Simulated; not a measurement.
# LaBi: the cost of one run

Computed with an electronic-structure code (DFT r²SCAN, scalar-relativistic, plane waves, PAW, unless a step's input says otherwise).

2 further runs of the same task are left out: 1 that didn't finish, 1 set aside as unsound or not needed. Runs told in other sessions of the task aren't counted.

## Step 1: Starting point

Symmetry: F-43m, No. 216, cubic system. The conventional cell has a = 7.388 Å, b = 7.388 Å, c = 7.388 Å, α = 90.00°, β = 90.00°, γ = 90.00°. La (site symmetry -43m) is surrounded by 4 Bi at 3.20 Å. Bi (site symmetry -43m) has 4 La at 3.20 Å in its first shell of neighbours.

Coordinates:

```
La Bi
1.0
     0.00000    3.69400    3.69400
     3.69400    0.00000    3.69400
     3.69400    3.69400    0.00000
La Bi
1 1
Cartesian
  0.0000 0.0000 0.0000
  1.8470 1.8470 1.8470
```

An earlier run at r²SCAN left this cell at 50.407 Å³/atom and 0.00 GPa (6×6×6 mesh).

The changes: atom 2 (Bi) moved 0.02 Å along z; strain e5 = +0.01, atoms carried along; all atoms moved at random (σ = 0.1 Å), cell strained at random (1 %).

## Step 2: Atom 2 (Bi) moved 0.02 Å along z

File input.yaml:

```yaml
crystal:
  lattice:
    - [0.0, 3.6939951859, 3.6939951859]
    - [3.6939951859, 0.0, 3.6939951859]
    - [3.6939951859, 3.6939951859, 0.0]
  atoms:
    - { symbol: La, position: [0.0, 0.0, 0.0] }
    - { symbol: Bi, position: [0.2527070961, 0.2527070961, 0.2472929039] }
basis:
  ecutwfc: 500
  ecutrho_ratio: 4
kpoints:
  mp_grid: { grid: [6, 6, 6] }
hamiltonian:
  xc: r2scan
scf:
  occupations: { method: gaussian, width: 0.05 }
output:
  forces: true
  stress: true
  eigenvalues: true
  write_density: true
  write_potential: true
  elf: true
  volumetric_format: npy
```

Launch:

```
> dft run input.yaml --threads 2 --pin off --max-ram 2662MiB --backend cpu --events-out ev --progress --plain --runs-dir out
```

Q: Estimate wall time and peak memory on 2 threads of Arm Neoverse V1, shared host.

About 13 s, with a peak of 0.64 GiB.
